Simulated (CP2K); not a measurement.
**InH5Se (SMILES [SeH2+][InH3-]): a chain of runs**

Wanted: a structure relaxation (singlet InH5Se, GFN2-xTB), then energy and gradient (doublet InH5Se+, GFN2-xTB), then a geometry optimisation (doublet InH5Se+, GFN2-xTB), then energy and forces (singlet InH5Se, GFN2-xTB) of H5InSe. 

The calculation is run with CP2K 2026.2.

2 further runs of the same task are left out: 2 set aside as unsound or not needed.

## Step 1: Starting point

InH5Se has 7 atoms, charge 0, and is taken as a singlet. As SMILES, `[SeH2+][InH3-]`. The shape comes from GFN2-xTB, which is rough for such elements, and wasn't checked as a minimum. The run starts from this shape.

Bond lengths: Se1–In2 2.856 Å, Se1–H3 1.447 Å, Se1–H4 1.448 Å, In2–H5 1.696 Å, In2–H6 1.689 Å, In2–H7 1.696 Å. Angles: Se1–In2–H5 94.0°, Se1–In2–H6 99.9°, Se1–In2–H7 94.1°, In2–Se1–H3 96.0°, In2–Se1–H4 95.7°, H5–In2–H6 119.3°, H5–In2–H7 118.2°, H6–In2–H7 119.3°, H3–Se1–H4 90.7°.

## Step 2: A geometry optimisation at GFN2-xTB (run 1)

mol.inp reads:

```
&FORCE_EVAL
  METHOD QS
  &DFT
    &QS
      METHOD XTB
      EPS_DEFAULT 1.0E-10
      &XTB
        GFN_TYPE TBLITE
        &TBLITE
          METHOD GFN2
        &END TBLITE
        CHECK_ATOMIC_CHARGES F
      &END XTB
    &END QS
    &POISSON
      PERIODIC NONE
      POISSON_SOLVER ANALYTIC
    &END POISSON
    &SCF
      SCF_GUESS ATOMIC
      EPS_SCF 1.0E-06
      MAX_SCF 150
      ADDED_MOS 8
      &DIAGONALIZATION
        ALGORITHM STANDARD
      &END DIAGONALIZATION
      &MIXING
        METHOD DIRECT_P_MIXING
        ALPHA 0.4
      &END MIXING
      &SMEAR ON
        METHOD FERMI_DIRAC
        ELECTRONIC_TEMPERATURE [K] 300
      &END SMEAR
    &END SCF
    &PRINT
      &MOMENTS
        PERIODIC F
        REFERENCE COM
        MAX_MOMENT 1
      &END MOMENTS
      &MULLIKEN OFF
      &END MULLIKEN
      &HIRSHFELD OFF
      &END HIRSHFELD
    &END PRINT
  &END DFT
  &SUBSYS
    &CELL
      ABC 11.2 12.3 10.8
      PERIODIC NONE
    &END CELL
    &COORD
      Se    -0.997300    -1.277900     0.483110
      In     0.448450     1.141660     0.024340
      H      0.157960    -2.149720     0.464290
      H     -1.253510    -1.558730    -0.913880
      H     -0.052240     1.272670    -1.591100
      H     -0.263450     2.131850     1.192280
      H      1.960080     0.440180     0.340960
    &END COORD
    &TOPOLOGY
      &CENTER_COORDINATES
      &END CENTER_COORDINATES
    &END TOPOLOGY
  &END SUBSYS
&END FORCE_EVAL
&MOTION
  &GEO_OPT
    OPTIMIZER LBFGS
    MAX_ITER 100
    MAX_FORCE 4.5E-04
    RMS_FORCE 3.0E-04
  &END GEO_OPT
  &PRINT
    &TRAJECTORY
      &EACH
        GEO_OPT 1
      &END EACH
    &END TRAJECTORY
    &FORCES ON
      &EACH
        GEO_OPT 1
      &END EACH
    &END FORCES
    &RESTART OFF
    &END RESTART
    &RESTART_HISTORY OFF
    &END RESTART_HISTORY
  &END PRINT
&END MOTION
&GLOBAL
  PROJECT_NAME mol
  RUN_TYPE GEO_OPT
  PRINT_LEVEL LOW
&END GLOBAL
```

The run is started by

```console
$ OMP_NUM_THREADS=1 cp2k.psmp -i mol.inp > mol.out 2>&1
```

The program printed:

```text
CP2K| version string:                                       CP2K version 2026.2
[...]
 GLOBAL| Method name                                                        CP2K
[...]
 GLOBAL| Run type                                                        GEO_OPT
[...]
                             - Atoms:                                          7
[...]
                             - Spherical basis functions:                     23
[...]
 Number of electrons:                                                         14
[...]
  *** SCF run converged in    13 steps ***
[...]
 ENERGY| Total FORCE_EVAL ( QS ) energy [hartree]             -6.887995770620921
[...]
 OPT| Step number                                                              1
[...]
 OPT| Total energy [hartree]                                       -6.8879960755
[...]
 ***                    GEOMETRY OPTIMIZATION COMPLETED                      ***
[...]
  *** SCF run converged in     1 steps ***
[...]
  Fermi energy:                                                -0.30982236930360
[...]
 TB_DIPOLE| Moment [Debye]         -1.35740323      -4.16958450      -0.37225796
 TB_DIPOLE| Derivative [a.u.]       0.00000000       0.00000000       0.00000000
 ENERGY| Total FORCE_EVAL ( QS ) energy [hartree]             -6.887996075523770
[...]
```

Run time: 0.36 s. Hardware: 1 thread of Arm Neoverse V1, shared host.

## Step 3: The doublet cation: energy and gradient at GFN2-xTB (run 2)

molecule.inp reads:

```
&GLOBAL
  PROJECT_NAME molecule
  RUN_TYPE ENERGY_FORCE
  PRINT_LEVEL MEDIUM
&END GLOBAL

&FORCE_EVAL
  METHOD Quickstep
  &DFT
    CHARGE 1
    MULTIPLICITY 2
    SPIN_POLARIZED T
    &QS
      METHOD XTB
      EPS_DEFAULT 1.0E-10
      &XTB
        GFN_TYPE TBLITE
        &TBLITE
          METHOD GFN2
        &END TBLITE
        CHECK_ATOMIC_CHARGES F
      &END XTB
    &END QS
    &POISSON
      PERIODIC NONE
      POISSON_SOLVER ANALYTIC
    &END POISSON
    &SCF
      SCF_GUESS ATOMIC
      EPS_SCF 1.0E-06
      MAX_SCF 150
      ADDED_MOS 4
      &DIAGONALIZATION
        ALGORITHM STANDARD
      &END DIAGONALIZATION
      &MIXING
        METHOD DIRECT_P_MIXING
        ALPHA 0.4
      &END MIXING
    &END SCF
    &PRINT
      &MOMENTS
        PERIODIC F
        REFERENCE COM
        MAX_MOMENT 1
      &END MOMENTS
      &MO ON
        ENERGIES T
        OCCUPATION_NUMBERS T
        NDIGITS 6
        &EACH
          QS_SCF 0
        &END EACH
        ADD_LAST NUMERIC
      &END MO
      &HIRSHFELD OFF
      &END HIRSHFELD
    &END PRINT
  &END DFT
  &SUBSYS
    &CELL
      ABC [angstrom] 11.2 12.3 10.8
      PERIODIC NONE
    &END CELL
    &COORD
      Se     4.249267     4.880844     6.082252
      In     5.695447     7.300491     5.623417
      H      5.404528     4.009321     6.063577
      H      3.993397     4.600201     4.685996
      H      5.194359     7.431721     4.008249
      H      4.983135     8.290864     6.791869
      H      7.206862     6.599112     5.940510
    &END COORD
    &TOPOLOGY
      &CENTER_COORDINATES
      &END CENTER_COORDINATES
    &END TOPOLOGY
  &END SUBSYS
  &PRINT
    &FORCES ON
    &END FORCES
  &END PRINT
&END FORCE_EVAL
```

The run is started by

```console
$ OMP_NUM_THREADS=1 cp2k.psmp -i molecule.inp -o molecule.out
```

The program printed:

```text
CP2K| version string:                                       CP2K version 2026.2
[...]
 GLOBAL| Method name                                                        CP2K
[...]
 GLOBAL| Run type                                                   ENERGY_FORCE
[...]
                             - Atoms:                                          7
[...]
                             - Spherical basis functions:                     23
[...]
 Number of electrons:                                                          7
[...]
  *** SCF run converged in    25 steps ***
[...]
  Fermi energy:                                                -0.60124137516213
[...]
 TB_DIPOLE| Moment [Debye]         -0.08242184      -2.19805165      -0.84591513
 TB_DIPOLE| Derivative [a.u.]       0.00000000       0.00000000       0.00000000
[...]
 ENERGY| Total FORCE_EVAL ( QS ) energy [hartree]             -6.381126709150318
 FORCES| Atomic forces [hartree/bohr]
 FORCES|   Atom     x               y               z               |f|
 FORCES|      1  7.24505523E-04 -8.59373707E-04 -1.03654876E-03   1.52900777E-03
 FORCES|      2 -3.79506828E-03 -3.47626111E-03  2.46488534E-03   5.70636437E-03
 FORCES|      3  1.11777107E-03 -2.50891895E-03  1.21143382E-03   3.00194243E-03
 FORCES|      4 -2.06080930E-03 -1.24974216E-03 -1.94227460E-03   3.09535476E-03
 FORCES|      5 -3.93718801E-03  2.28157665E-03 -9.47936862E-03   1.05150117E-02
 FORCES|      6 -1.46363836E-03  9.07410269E-03  5.43454998E-03   1.06778233E-02
 FORCES|      7  9.41442735E-03 -3.26138341E-03  3.34732284E-03   1.05105963E-02
 FORCES| Sum    -1.73472348E-17  6.50521303E-18  5.59448321E-17
 FORCES| Total atomic force                                       5.89327463E-17
[...]
```

Run time: 0.32 s. Hardware: 1 thread of Arm Neoverse V1, shared host.

## Step 4: The doublet cation: a structure relaxation at GFN2-xTB (run 3)

run.inp reads:

```
&GLOBAL
  PROJECT_NAME run
  RUN_TYPE GEO_OPT
  PRINT_LEVEL LOW
&END GLOBAL

&FORCE_EVAL
  METHOD QUICKSTEP
  &DFT
    CHARGE 1
    MULTIPLICITY 2
    UKS T
    &QS
      METHOD XTB
      EPS_DEFAULT 1.0E-10
      &XTB
        GFN_TYPE TBLITE
        &TBLITE
          METHOD GFN2
        &END TBLITE
        CHECK_ATOMIC_CHARGES F
      &END XTB
    &END QS
    &POISSON
      PERIODIC NONE
      POISSON_SOLVER ANALYTIC
    &END POISSON
    &SCF
      SCF_GUESS ATOMIC
      EPS_SCF 1.0E-06
      MAX_SCF 150
      ADDED_MOS 4
      &DIAGONALIZATION
        ALGORITHM STANDARD
      &END DIAGONALIZATION
      &MIXING
        METHOD DIRECT_P_MIXING
        ALPHA 0.4
      &END MIXING
    &END SCF
    &PRINT
      &MOMENTS
        PERIODIC F
        REFERENCE COM
        MAX_MOMENT 1
      &END MOMENTS
      &MULLIKEN OFF
      &END MULLIKEN
      &HIRSHFELD OFF
      &END HIRSHFELD
    &END PRINT
  &END DFT
  &SUBSYS
    &CELL
      ABC [angstrom] 11.2 12.3 10.8
      PERIODIC NONE
    &END CELL
    &COORD
      Se     4.249267     4.880844     6.082252
      In     5.695447     7.300491     5.623417
      H      5.404528     4.009321     6.063577
      H      3.993397     4.600201     4.685996
      H      5.194359     7.431721     4.008249
      H      4.983135     8.290864     6.791869
      H      7.206862     6.599112     5.940510
    &END COORD
    &TOPOLOGY
      &CENTER_COORDINATES
      &END CENTER_COORDINATES
    &END TOPOLOGY
  &END SUBSYS
&END FORCE_EVAL

&MOTION
  &GEO_OPT
    OPTIMIZER LBFGS
    MAX_ITER 100
    MAX_FORCE 4.5E-04
    RMS_FORCE 3.0E-04
  &END GEO_OPT
  &PRINT
    &TRAJECTORY
      &EACH
        GEO_OPT 1
      &END EACH
    &END TRAJECTORY
    &FORCES ON
      &EACH
        GEO_OPT 1
      &END EACH
    &END FORCES
    &RESTART OFF
    &END RESTART
    &RESTART_HISTORY OFF
    &END RESTART_HISTORY
  &END PRINT
&END MOTION
```

The run is started by

```console
$ OMP_NUM_THREADS=1 cp2k.psmp -i run.inp -o run.out
```

The program printed:

```text
CP2K| version string:                                       CP2K version 2026.2
[...]
 GLOBAL| Method name                                                        CP2K
[...]
 GLOBAL| Run type                                                        GEO_OPT
[...]
                             - Atoms:                                          7
[...]
                             - Spherical basis functions:                     23
[...]
 Number of electrons:                                                          7
[...]
  *** SCF run converged in    25 steps ***
[...]
 ENERGY| Total FORCE_EVAL ( QS ) energy [hartree]             -6.381126709150318
[...]
 OPT| Step number                                                              1
[...]
 OPT| Total energy [hartree]                                       -6.3838431568
[...]
 OPT| Step number                                                             41
[...]
 OPT| Total energy [hartree]                                       -6.3950236672
[...]
 OPT| Step number                                                             42
[...]
 OPT| Total energy [hartree]                                       -6.3950239508
[...]
 ***                    GEOMETRY OPTIMIZATION COMPLETED                      ***
[...]
  *** SCF run converged in     2 steps ***
[...]
  Fermi energy:                                                -0.54550081860440
[...]
 TB_DIPOLE| Moment [Debye]          0.48804041      -0.62846018      -0.76521087
 TB_DIPOLE| Derivative [a.u.]       0.00000000       0.00000000       0.00000000
 ENERGY| Total FORCE_EVAL ( QS ) energy [hartree]             -6.395023950767455
[...]
```

It took 2.5 s on 1 thread of Arm Neoverse V1, shared host.

The path in brief:

| step | energy from the first frame kept (eV) | largest force (eV/Å) |
| --- | --- | --- |
| 1 | 0.0000 | 0.2193 |
| 3 | -0.0118 | 0.1871 |
| 5 | -0.0356 | 0.1997 |
| 7 | -0.0722 | 0.3742 |
| 9 | -0.1956 | 1.4050 |
| 11 | -0.2326 | 0.5377 |
| 13 | -0.2796 | 0.1691 |
| 15 | -0.2926 | 0.1358 |
| 17 | -0.2962 | 0.0764 |
| 19 | -0.2992 | 0.0926 |
| 21 | -0.3006 | 0.0222 |
| 23 | -0.3009 | 0.0280 |
| 25 | -0.3016 | 0.0628 |
| 27 | -0.3023 | 0.0220 |
| 29 | -0.3027 | 0.0183 |
| 31 | -0.3028 | 0.0165 |
| 33 | -0.3032 | 0.0533 |
| 35 | -0.3037 | 0.0162 |
| 37 | -0.3041 | 0.0165 |
| 39 | -0.3042 | 0.0083 |
| 41 | -0.3042 | 0.0051 |
| 43 | -0.3042 | 0.0038 |

After the run. Bond lengths: Se1–In2 2.810 Å, Se1–H3 1.459 Å, Se1–H4 1.460 Å, In2–H5 1.700 Å, In2–H7 1.700 Å. Angles: Se1–In2–H5 108.2°, Se1–In2–H7 108.1°, In2–Se1–H3 94.6°, In2–Se1–H4 94.6°, H5–In2–H7 143.3°, H3–Se1–H4 91.7°.

## Step 5: Energy and gradient at GFN2-xTB (run 4)

gas.inp reads:

```
&FORCE_EVAL
  METHOD QS
  &DFT
    &QS
      METHOD XTB
      EPS_DEFAULT 1.0E-10
      &XTB
        GFN_TYPE TBLITE
        &TBLITE
          METHOD GFN2
        &END
        CHECK_ATOMIC_CHARGES F
      &END
    &END
    &POISSON
      PERIODIC NONE
      POISSON_SOLVER ANALYTIC
    &END
    &SCF
      SCF_GUESS ATOMIC
      EPS_SCF 1.0E-06
      MAX_SCF 150
      ADDED_MOS 8
      &DIAGONALIZATION
        ALGORITHM STANDARD
      &END
      &MIXING
        METHOD DIRECT_P_MIXING
        ALPHA 0.4
      &END
      &SMEAR ON
        METHOD FERMI_DIRAC
        ELECTRONIC_TEMPERATURE [K] 300
      &END
    &END
    &PRINT
      &MOMENTS
        PERIODIC F
        REFERENCE COM
        MAX_MOMENT 1
      &END
      &MO ON
        ENERGIES T
        OCCUPATION_NUMBERS T
        NDIGITS 6
        &EACH
          QS_SCF 0
        &END
        ADD_LAST NUMERIC
      &END
      &HIRSHFELD OFF
      &END
    &END
  &END
  &SUBSYS
    &CELL
      ABC 10.9 13.8 10.1
      PERIODIC NONE
    &END
    &COORD
      Se     4.223717     4.377238     5.896324
      In     5.501684     6.866281     5.634210
      H      5.462344     3.606174     5.859726
      H      4.017975     4.199091     4.462285
      H      4.672627     7.767282     4.455047
      H      5.945614     9.450379     6.290171
      H      6.902127     6.845462     6.597694
    &END
    &TOPOLOGY
      &CENTER_COORDINATES
      &END
    &END
  &END
  &PRINT
    &FORCES ON
    &END
  &END
&END

&GLOBAL
  PROJECT gas
  RUN_TYPE ENERGY_FORCE
  PRINT_LEVEL MEDIUM
&END
```

The run is started by

```console
$ OMP_NUM_THREADS=1 cp2k.psmp -i gas.inp > gas.out 2>&1
```

The program printed:

```text
CP2K| version string:                                       CP2K version 2026.2
[...]
 GLOBAL| Method name                                                        CP2K
[...]
 GLOBAL| Run type                                                   ENERGY_FORCE
[...]
                             - Atoms:                                          7
[...]
                             - Spherical basis functions:                     23
[...]
 Number of electrons:                                                         14
[...]
  *** SCF run converged in    35 steps ***
[...]
  Fermi energy:                                                -0.29299441262048
[...]
 TB_DIPOLE| Moment [Debye]         -2.21876885     -10.06035338      -2.01889690
 TB_DIPOLE| Derivative [a.u.]       0.00000000       0.00000000       0.00000000
[...]
 ENERGY| Total FORCE_EVAL ( QS ) energy [hartree]             -6.788523482253845
 FORCES| Atomic forces [hartree/bohr]
 FORCES|   Atom     x               y               z               |f|
 FORCES|      1 -7.25359675E-03 -3.68427186E-03  5.81395870E-03   9.99953202E-03
 FORCES|      2  1.48655857E-02  5.39232395E-02  7.91292277E-03   5.64917317E-02
 FORCES|      3  1.50686961E-03 -3.98116896E-06 -1.71901289E-03   2.28597401E-03
 FORCES|      4  1.65698312E-03 -9.91767145E-05 -1.49636140E-03   2.23484373E-03
 FORCES|      5 -9.77062245E-03 -1.30581868E-02 -1.32829480E-02   2.10337351E-02
 FORCES|      6 -7.59673314E-03 -1.71399969E-02  3.82431977E-04   1.87519627E-02
 FORCES|      7  6.59151389E-03 -1.99376261E-02  2.38900880E-03   2.11344352E-02
 FORCES| Sum    -4.16333634E-17  4.85722573E-17  8.23993651E-18
 FORCES| Total atomic force                                       6.45019200E-17
[...]
```

Wall time 0.3 s (1 thread of Arm Neoverse V1, shared host).

## Step 6: Outcome

| quantity | value |
| --- | --- |
| run 1, GFN2-xTB: total energy at the end | -6.88800 Eh |
| run 1, GFN2-xTB: dipole moment (from atomic charges alone) | 4.40 D |
| doublet cation, run 2: total energy | -6.38113 Eh |
| doublet cation, run 2: HOMO energy (highest over α and β) | -16.39 eV |
| doublet cation, run 2: LUMO energy (lowest over α and β) | -16.34 eV |
| doublet cation, run 2: largest force on an atom | 0.549 eV/Å |
| doublet cation, run 3: total energy at the end | -6.39502 Eh |
| run 4, GFN2-xTB: total energy | -6.78852 Eh |
| run 4, GFN2-xTB: dipole moment (from atomic charges alone) | 10.50 D |
| run 4, GFN2-xTB: HOMO energy | -8.07 eV |
| run 4, GFN2-xTB: LUMO energy | -7.88 eV |
| run 4, GFN2-xTB: HOMO–LUMO gap | 0.19 eV |
| run 4, GFN2-xTB: largest force on an atom | 2.905 eV/Å |
| adiabatic ionisation energy (to the doublet cation, no zero-point term) | 13.414 eV |

In words: xTB total energies overstate such differences by several eV unless an empirical shift is taken off; none is applied here. The largest force (run 4, GFN2-xTB) is 2.90 eV/Å: the shape isn't a stationary point for this species at this level. The adiabatic ionisation energy (to the doublet cation, no zero-point term) is 13.41 eV (309 kcal/mol). The second species lost a bond as it relaxed, so this leads to another structure. The dipole (run 1, GFN2-xTB) comes from point charges on the atoms alone, without atomic dipoles, so it is partial. The optimisation (run 1, GFN2-xTB) took 1 steps and changed the energy by -0.000 eV.
